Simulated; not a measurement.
# Sn3Te2Se: the cost of one run

Program: an electronic-structure code. Level of theory: DFT PBE, scalar-relativistic, plane waves, PAW. These are calculated values, not measurements.

## 1. The starting structure

The structure is hexagonal, space group P6/mmm (No. 191). Conventional cell: a = 5.466 Å, b = 5.466 Å, c = 7.339 Å, α = 90.00°, β = 90.00°, γ = 120.00°. Around Sn (site symmetry -6m2) lie 6 Sn at 3.16 Å. Around Sn (site symmetry 6/mmm) lie 6 Sn at 3.16 Å. Te (site symmetry -6m2) has 3 Se at 3.16 Å and 3 Te at 3.16 Å as nearest neighbours. Around Se (site symmetry 6/mmm) lie 6 Te at 3.16 Å.

Structure file:

```
Sn Te Se
1.0
     5.46590    0.00000    0.00000
    -2.73295    4.73361    0.00000
     0.00000    0.00000    7.33881
Sn Te Se
3 2 1
Direct
  0.33333 0.66667 0.50000
  0.66667 0.33333 0.50000
  0.00000 0.00000 0.50000
  0.33333 0.66667 0.00000
  0.66667 0.33333 0.00000
  0.00000 0.00000 0.00000
```

Recipe of the guess: random cell by space group and Wyckoff sites (P6/mmm, No. 191). Lengths come from tabulated atomic sizes and are only a guess.

## 2. Probe: one point on a coarse mesh

input.yaml

```yaml
crystal:
  lattice:
    - [5.46590214, 0.0, 0.0]
    - [-2.73295107, 4.73361011, 0.0]
    - [0.0, 0.0, 7.33881029]
  atoms:
    - { symbol: Sn, position: [0.33333333, 0.66666667, 0.5] }
    - { symbol: Sn, position: [0.66666667, 0.33333333, 0.5] }
    - { symbol: Sn, position: [0.0, 0.0, 0.5] }
    - { symbol: Te, position: [0.33333333, 0.66666667, 0.0] }
    - { symbol: Te, position: [0.66666667, 0.33333333, 0.0] }
    - { symbol: Se, position: [0.0, 0.0, 0.0] }
basis:
  ecutwfc: 420
kpoints:
  mp_grid: { grid: [6, 6, 4] }
hamiltonian:
  xc: pbe
scf:
  occupations: { method: gaussian, width: 0.1 }
  lower_state_search: "off"
output:
  forces: true
  stress: true
  eigenvalues: true
```

The run is started by

```
$ dft run input.yaml --threads 1 --pin off --max-ram 2560MiB --backend cpu --events-out ev --progress --plain --runs-dir out
```

What time and memory should one allow on 1 thread of Intel Xeon 6975P-C (Granite Rapids), shared host?

About 6.6 s, with a peak of 0.59 GiB.
